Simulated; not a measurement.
# C8H6 (charge +1): harmonic frequencies at the relaxed geometry, by script

Aim: harmonic frequencies at the relaxed geometry, for C8H6 (charge +1), run from a script.

Computed with an electronic-structure code through its Python package. Level of theory: r2SCAN/6-31G*.

**1. The structure**

Bond lengths: C1–C2 1.206 Å, C2–C3 1.439 Å, C3–C4 1.342 Å, C4–C5 1.474 Å, C5–C6 1.333 Å, C6–C7 1.468 Å, C3–C8 1.510 Å, C7–C8 1.503 Å, C1–H9 1.058 Å, C4–H10 1.084 Å, C5–H11 1.083 Å, C6–H12 1.082 Å, C7–H13 1.082 Å, C8–H14 1.111 Å. Angles (14 of 20 angles, heavy atoms first): C1–C2–C3 180.0°, C2–C3–C4 119.6°, C2–C3–C8 118.3°, C4–C3–C8 122.2°, C3–C4–C5 121.6°, C4–C5–C6 121.1°, C5–C6–C7 120.3°, C6–C7–C8 121.0°, C3–C8–C7 113.4°, C2–C1–H9 180.0°, C3–C4–H10 120.2°, C5–C4–H10 118.2°, C4–C5–H11 119.2°, C6–C5–H11 119.6°.

No structure file is read: the coordinates are typed or built in the script.

**2. Script**

Input file freq_c8h6.py:

```python
"""Vibrations and zero-point energy of C8H6(+)."""

from dataclasses import dataclass
import itertools

import dft as az
from ase import Atoms
from ase.data import atomic_numbers, covalent_radii
from ase.thermochemistry import IdealGasThermo
import numpy as np


@dataclass
class RunConfig:
    basis_set: str = "6-31G*"
    xc: str = "r2scan"
    charge: int = 1


opts = RunConfig()

GEOMETRY = """
C     1.63380   -1.15340   -2.76810
C     1.06870   -0.75390   -1.78080
C     0.39390   -0.27770   -0.60190
C     0.12150    1.03070   -0.47720
C    -0.55360    1.56840    0.71820
C    -0.88250    0.77670    1.73880
C    -0.58570   -0.66040    1.68600
C    -0.01110   -1.28630    0.44640
H     2.12970   -1.50400   -3.63470
H     0.40750    1.72440   -1.25950
H    -0.77040    2.62770    0.77110
H    -1.36240    1.19300    2.61520
H    -0.84000   -1.28900    2.52890
H    -0.74960   -1.99630    0.01770
"""

c8h6 = az.Crystal.molecule()
for line in GEOMETRY.strip().splitlines():
    symbol, *xyz = line.split()
    c8h6 = c8h6.atom(symbol, [float(v) for v in xyz])

job = c8h6.calculation()
job = job.basis(gaussian=opts.basis_set)
job = job.functional(opts.xc).charge(opts.charge)
job = job.spin("collinear", total=1)
symbols = [site.symbol for site in c8h6.cartesian_sites]
start = np.array([site.position_ang for site in c8h6.cartesian_sites], dtype=float)
rep = job.relax(force_tolerance=0.003).run(threads=1, pin="off").report
end = np.array(rep["positions_ang"])

# pairs closer than 1.2 times the sum of covalent radii, before or after
radius = [covalent_radii[atomic_numbers[s]] for s in symbols]
span = lambda where, i, j: np.linalg.norm(where[i] - where[j])
bonded = [(i, j) for i, j in itertools.combinations(range(len(symbols)), 2) if min(span(start, i, j), span(end, i, j)) < 1.2 * (radius[i] + radius[j])]
print("pair        before    after (A)")
for i, j in bonded:
    print(f"{symbols[i]}{i}-{symbols[j]}{j}".ljust(10), f"{span(start, i, j):8.4f} {span(end, i, j):8.4f}")

# same settings at the minimum
minimum = az.Crystal.molecule()
for symbol, place in zip(symbols, end):
    minimum = minimum.atom(symbol, place.tolist())
vibrating = (
    minimum.calculation()
    .basis(gaussian=opts.basis_set)  # atom-centred Gaussian functions
    .functional(opts.xc)
    .charge(opts.charge)  # electrons removed from the neutral system
    .spin("collinear", total=1)  # two spin channels
    .phonons(temperatures=(298.15, 498.15, 100))
)
vib = vibrating.run(threads=1, pin="off").report["vibrations"]
sums = vib["harmonic_sums"]
modes = [m["omega_inv_cm"] for m in sums["modes_at_gamma"] if m["rigid_motion"] == "no"]
for number, w in enumerate(modes, start=1):
    print(f"mode {number:2d} {w:9.1f} 1/cm {w / 8065.544 * 1000:8.2f} meV")
print("imaginary modes:", sum(w < 0 for w in modes), " zero-point energy:", round(sums["zero_point_energy_ev"], 4), "eV")
# rigid rotor and ideal gas, symmetry number taken as one
gas = IdealGasThermo(vib_energies=[w / 8065.544 for w in modes if w > 0], geometry="linear" if len(modes) == 3 * len(symbols) - 5 else "nonlinear",
                     atoms=Atoms(symbols, positions=end), symmetrynumber=1, spin=0.5)
print(f"H(298 K) - E = {gas.get_enthalpy(298.15, verbose=False):.4f} eV")
print(f"S(298 K, 1 bar) = {96485.33 * gas.get_entropy(298.15, 1e5, verbose=False):.1f} J/(mol K) with symmetry number 1")

# all hydrogen replaced by deuterium
heavier = vibrating.phonons(masses={"H": 2.014102}).run(threads=1, pin="off").report["vibrations"]["harmonic_sums"]
print("deuterated (1/cm):", " ".join(f"{m['omega_inv_cm']:.0f}" for m in heavier["modes_at_gamma"] if m["rigid_motion"] == "no"))
print("zero-point energy falls by", round(sums["zero_point_energy_ev"] - heavier["zero_point_energy_ev"], 4), "eV")
```

**3. What the engine is handed**

The package turns the script's settings into the engine's input (first run):

```yaml
crystal:
  periodic: [false, false, false]
  atoms:
    - { symbol: C, position_ang: [1.6338, -1.1534, -2.7681] }
    - { symbol: C, position_ang: [1.0687, -0.7539, -1.7808] }
    - { symbol: C, position_ang: [0.3939, -0.2777, -0.6019] }
    - { symbol: C, position_ang: [0.1215, 1.0307, -0.4772] }
    - { symbol: C, position_ang: [-0.5536, 1.5684, 0.7182] }
    - { symbol: C, position_ang: [-0.8825, 0.7767, 1.7388] }
    - { symbol: C, position_ang: [-0.5857, -0.6604, 1.686] }
    - { symbol: C, position_ang: [-0.0111, -1.2863, 0.4464] }
    - { symbol: H, position_ang: [2.1297, -1.504, -3.6347] }
    - { symbol: H, position_ang: [0.4075, 1.7244, -1.2595] }
    - { symbol: H, position_ang: [-0.7704, 2.6277, 0.7711] }
    - { symbol: H, position_ang: [-1.3624, 1.193, 2.6152] }
    - { symbol: H, position_ang: [-0.84, -1.289, 2.5289] }
    - { symbol: H, position_ang: [-0.7496, -1.9963, 0.0177] }
basis:
  gaussian:
    orbitals: "6-31G*"
hamiltonian:
  xc: r2scan
magnetization:
  spin_polarized: true
  initial_magnetization: 1.0
total_charge: 1.0
relax:
  f_tol: 0.003
```

**4. Launch**

Started as:

```sh
python freq_c8h6.py
```

The log of the run:

```text
pair        before    after (A)
C0-C1        1.2057   1.2307
C0-H8        1.0582   1.0738
C1-C2        1.4394   1.3865
C2-C3        1.3423   1.4378
C2-C7        1.5100   1.4378
C3-C4        1.4744   1.3757
C3-H9        1.0840   1.0866
C4-C5        1.3329   1.4167
C4-H10       1.0826   1.0867
C5-C6        1.4684   1.4167
C5-H11       1.0824   1.0880
C6-C7        1.5028   1.3757
C6-H12       1.0818   1.0867
C7-H13       1.1105   1.0866
mode  1     117.4 1/cm    14.56 meV
mode  2     148.5 1/cm    18.41 meV
mode  3     328.0 1/cm    40.67 meV
mode  4     354.9 1/cm    44.00 meV
mode  5     466.0 1/cm    57.78 meV
mode  6     477.6 1/cm    59.21 meV
mode  7     520.6 1/cm    64.55 meV
mode  8     576.6 1/cm    71.49 meV
mode  9     634.2 1/cm    78.63 meV
mode 10     642.2 1/cm    79.63 meV
mode 11     686.4 1/cm    85.10 meV
mode 12     767.5 1/cm    95.15 meV
mode 13     791.9 1/cm    98.18 meV
mode 14     812.8 1/cm   100.77 meV
mode 15     970.6 1/cm   120.34 meV
mode 16     997.5 1/cm   123.68 meV
mode 17     998.2 1/cm   123.76 meV
mode 18    1011.6 1/cm   125.42 meV
mode 19    1017.2 1/cm   126.12 meV
mode 20    1117.8 1/cm   138.59 meV
mode 21    1179.2 1/cm   146.20 meV
mode 22    1211.6 1/cm   150.22 meV
mode 23    1269.5 1/cm   157.39 meV
mode 24    1308.1 1/cm   162.19 meV
mode 25    1399.2 1/cm   173.48 meV
mode 26    1453.6 1/cm   180.23 meV
mode 27    1483.8 1/cm   183.97 meV
mode 28    1538.5 1/cm   190.75 meV
mode 29    1649.9 1/cm   204.56 meV
mode 30    2104.7 1/cm   260.95 meV
mode 31    3211.3 1/cm   398.15 meV
mode 32    3221.2 1/cm   399.38 meV
mode 33    3224.3 1/cm   399.77 meV
mode 34    3233.5 1/cm   400.90 meV
mode 35    3235.6 1/cm   401.17 meV
mode 36    3436.7 1/cm   426.10 meV
imaginary modes: 0  zero-point energy: 2.9507 eV
H(298 K) - E = 3.1596 eV
S(298 K, 1 bar) = 344.4 J/(mol K) with symmetry number 1
deuterated (1/cm): 107 136 293 311 421 451 487 493 510 560 561 632 688 716 793 806 846 849 852 862 882 958 1053 1185 1299 1348 1404 1454 1608 1994 2371 2378 2383 2398 2402 2648
zero-point energy falls by 0.5244 eV
```

Wall time 48 min (1 thread of Arm Neoverse V1, shared host); peak memory 0.42 GiB.

**5. Inputs of later runs**

The engine's inputs for the other runs:

Run 2, against run 1:

```diff
@@ -4,14 +4,14 @@
-    - { symbol: C, position_ang: [1.6338, -1.1534, -2.7681] }
-    - { symbol: C, position_ang: [1.0687, -0.7539, -1.7808] }
-    - { symbol: C, position_ang: [0.3939, -0.2777, -0.6019] }
-    - { symbol: C, position_ang: [0.1215, 1.0307, -0.4772] }
-    - { symbol: C, position_ang: [-0.5536, 1.5684, 0.7182] }
-    - { symbol: C, position_ang: [-0.8825, 0.7767, 1.7388] }
-    - { symbol: C, position_ang: [-0.5857, -0.6604, 1.686] }
-    - { symbol: C, position_ang: [-0.0111, -1.2863, 0.4464] }
-    - { symbol: H, position_ang: [2.1297, -1.504, -3.6347] }
-    - { symbol: H, position_ang: [0.4075, 1.7244, -1.2595] }
-    - { symbol: H, position_ang: [-0.7704, 2.6277, 0.7711] }
-    - { symbol: H, position_ang: [-1.3624, 1.193, 2.6152] }
-    - { symbol: H, position_ang: [-0.84, -1.289, 2.5289] }
-    - { symbol: H, position_ang: [-0.7496, -1.9963, 0.0177] }
+    - { symbol: C, position_ang: [1.4867126621305207, -1.1909319825312314, -2.746839579752311] }
+    - { symbol: C, position_ang: [0.9393827984809568, -0.7524567266008267, -1.7355112056930249] }
+    - { symbol: C, position_ang: [0.3227441827768565, -0.2585204007977581, -0.5961904349408221] }
+    - { symbol: C, position_ang: [0.14045614505916407, 1.1592380448601318, -0.4412131460501989] }
+    - { symbol: C, position_ang: [-0.4727007415812758, 1.638132407468658, 0.6933270545280781] }
+    - { symbol: C, position_ang: [-0.9143391059097526, 0.7323545672105657, 1.6891332149659193] }
+    - { symbol: C, position_ang: [-0.7402721317084797, -0.6665131458648685, 1.5477325068944654] }
+    - { symbol: C, position_ang: [-0.12970635499771385, -1.167838821295353, 0.42151820627620995] }
+    - { symbol: H, position_ang: [1.9642240065618226, -1.573481414942795, -3.629278264170717] }
+    - { symbol: H, position_ang: [0.49156724819727426, 1.8244834022676277, -1.2252956147759164] }
+    - { symbol: H, position_ang: [-0.6205208538113393, 2.7059222885154663, 0.8307733503459752] }
+    - { symbol: H, position_ang: [-1.3983631388662738, 1.1199902235865795, 2.5831579540017597] }
+    - { symbol: H, position_ang: [-1.0897390932936346, -1.3358908657829789, 2.329221070269484] }
+    - { symbol: H, position_ang: [0.02035437696187566, -2.234587576093219, 0.2795648881010985] }
@@ -27,2 +27,5 @@
-relax:
-  f_tol: 0.003
+phonons:
+  temperatures:
+    t_min: 298.15
+    t_max: 498.15
+    t_step: 100.0
```

Run 3, against run 1:

```diff
@@ -4,14 +4,14 @@
-    - { symbol: C, position_ang: [1.6338, -1.1534, -2.7681] }
-    - { symbol: C, position_ang: [1.0687, -0.7539, -1.7808] }
-    - { symbol: C, position_ang: [0.3939, -0.2777, -0.6019] }
-    - { symbol: C, position_ang: [0.1215, 1.0307, -0.4772] }
-    - { symbol: C, position_ang: [-0.5536, 1.5684, 0.7182] }
-    - { symbol: C, position_ang: [-0.8825, 0.7767, 1.7388] }
-    - { symbol: C, position_ang: [-0.5857, -0.6604, 1.686] }
-    - { symbol: C, position_ang: [-0.0111, -1.2863, 0.4464] }
-    - { symbol: H, position_ang: [2.1297, -1.504, -3.6347] }
-    - { symbol: H, position_ang: [0.4075, 1.7244, -1.2595] }
-    - { symbol: H, position_ang: [-0.7704, 2.6277, 0.7711] }
-    - { symbol: H, position_ang: [-1.3624, 1.193, 2.6152] }
-    - { symbol: H, position_ang: [-0.84, -1.289, 2.5289] }
-    - { symbol: H, position_ang: [-0.7496, -1.9963, 0.0177] }
+    - { symbol: C, position_ang: [1.4867126621305207, -1.1909319825312314, -2.746839579752311] }
+    - { symbol: C, position_ang: [0.9393827984809568, -0.7524567266008267, -1.7355112056930249] }
+    - { symbol: C, position_ang: [0.3227441827768565, -0.2585204007977581, -0.5961904349408221] }
+    - { symbol: C, position_ang: [0.14045614505916407, 1.1592380448601318, -0.4412131460501989] }
+    - { symbol: C, position_ang: [-0.4727007415812758, 1.638132407468658, 0.6933270545280781] }
+    - { symbol: C, position_ang: [-0.9143391059097526, 0.7323545672105657, 1.6891332149659193] }
+    - { symbol: C, position_ang: [-0.7402721317084797, -0.6665131458648685, 1.5477325068944654] }
+    - { symbol: C, position_ang: [-0.12970635499771385, -1.167838821295353, 0.42151820627620995] }
+    - { symbol: H, position_ang: [1.9642240065618226, -1.573481414942795, -3.629278264170717] }
+    - { symbol: H, position_ang: [0.49156724819727426, 1.8244834022676277, -1.2252956147759164] }
+    - { symbol: H, position_ang: [-0.6205208538113393, 2.7059222885154663, 0.8307733503459752] }
+    - { symbol: H, position_ang: [-1.3983631388662738, 1.1199902235865795, 2.5831579540017597] }
+    - { symbol: H, position_ang: [-1.0897390932936346, -1.3358908657829789, 2.329221070269484] }
+    - { symbol: H, position_ang: [0.02035437696187566, -2.234587576093219, 0.2795648881010985] }
@@ -27,2 +27,7 @@
-relax:
-  f_tol: 0.003
+phonons:
+  temperatures:
+    t_min: 298.15
+    t_max: 498.15
+    t_step: 100.0
+  masses:
+    - { species: H, mass: 2.014102 }
```

**6. Run by run**

From the records of these 3 runs:

| run | kind of run | energy from run 1 (eV) | <S²> | SCF cycles in all | CPU time (s) |
| --- | --- | --- | --- | --- | --- |
| 1 | relaxation | 0.0000 | 0.78 | 192 | 380 |
| 2 | phonons | 0.0000 | 0.78 | 634 | 1200 |
| 3 | phonons | 0.0000 | 0.78 | 634 | 1300 |

**7. Path of the relaxation of run 1**

Relaxation path:

```csv
step,E - E(step 1) (eV),largest force component (eV/Å)
1,0.0000,4.7866
2,-1.0200,2.3498
3,-1.5753,1.3562
4,-1.7802,0.5629
5,-1.8654,0.2146
6,-1.8769,0.1004
7,-1.8787,0.0307
8,-1.8788,0.0081
9,-1.8789,0.0040
10,-1.8789,0.0032
11,-1.8789,0.0002
```

Step 1 is the start.

Before: Bond lengths: C1–C2 1.206 Å, C2–C3 1.439 Å, C3–C4 1.342 Å, C4–C5 1.474 Å, C5–C6 1.333 Å, C6–C7 1.468 Å, C3–C8 1.510 Å, C7–C8 1.503 Å, C1–H9 1.058 Å, C4–H10 1.084 Å, C5–H11 1.083 Å, C6–H12 1.082 Å, C7–H13 1.082 Å, C8–H14 1.111 Å. Angles (14 of 20 angles, heavy atoms first): C1–C2–C3 180.0°, C2–C3–C4 119.6°, C2–C3–C8 118.3°, C4–C3–C8 122.2°, C3–C4–C5 121.6°, C4–C5–C6 121.1°, C5–C6–C7 120.3°, C6–C7–C8 121.0°, C3–C8–C7 113.4°, C2–C1–H9 180.0°, C3–C4–H10 120.2°, C5–C4–H10 118.2°, C4–C5–H11 119.2°, C6–C5–H11 119.6°.

After: Bond lengths: C1–C2 1.231 Å, C2–C3 1.386 Å, C3–C4 1.438 Å, C4–C5 1.376 Å, C5–C6 1.417 Å, C6–C7 1.417 Å, C3–C8 1.438 Å, C7–C8 1.376 Å, C1–H9 1.074 Å, C4–H10 1.087 Å, C5–H11 1.087 Å, C6–H12 1.088 Å, C7–H13 1.087 Å, C8–H14 1.087 Å. Angles (14 of 20 angles, heavy atoms first): C1–C2–C3 180.0°, C2–C3–C4 119.8°, C2–C3–C8 119.8°, C4–C3–C8 120.5°, C3–C4–C5 119.3°, C4–C5–C6 119.7°, C5–C6–C7 121.5°, C6–C7–C8 119.7°, C3–C8–C7 119.3°, C2–C1–H9 180.0°, C3–C4–H10 119.0°, C5–C4–H10 121.7°, C4–C5–H11 120.5°, C6–C5–H11 119.8°.

**8. Vibrations**

Frequencies (cm⁻¹; negative: imaginary): 117, 148, 328, 355, 466, 478, 521, 577, 634, 642, 686, 767, 792, 813, 971, 998, 998, 1012, 1017, 1118, 1179, 1212, 1269, 1308, 1399, 1454, 1484, 1539, 1650, 2105, 3211, 3221, 3224, 3234, 3236, 3437.

**9. Results**

| quantity | value |
| --- | --- |
| runs compared | 3 |
| highest frequency | 3437 cm⁻¹ |
| imaginary modes | 0 |
| zero-point energy | 2.951 eV |

What this shows: Run 1: After 10 moves the largest shift is 0.847 Å, of atom 14 (H). So large a move can change the bonding: the results belong to the relaxed structure. All frequencies are real, so the geometry is a minimum. The values are harmonic; measured fundamentals also hold anharmonic shifts, mostly downward for stretches. Caveats:
- The frequencies are harmonic and unscaled, in a modest basis.
- The entropy takes a symmetry number of 1; a symmetric molecule's is lower by R ln(sigma).
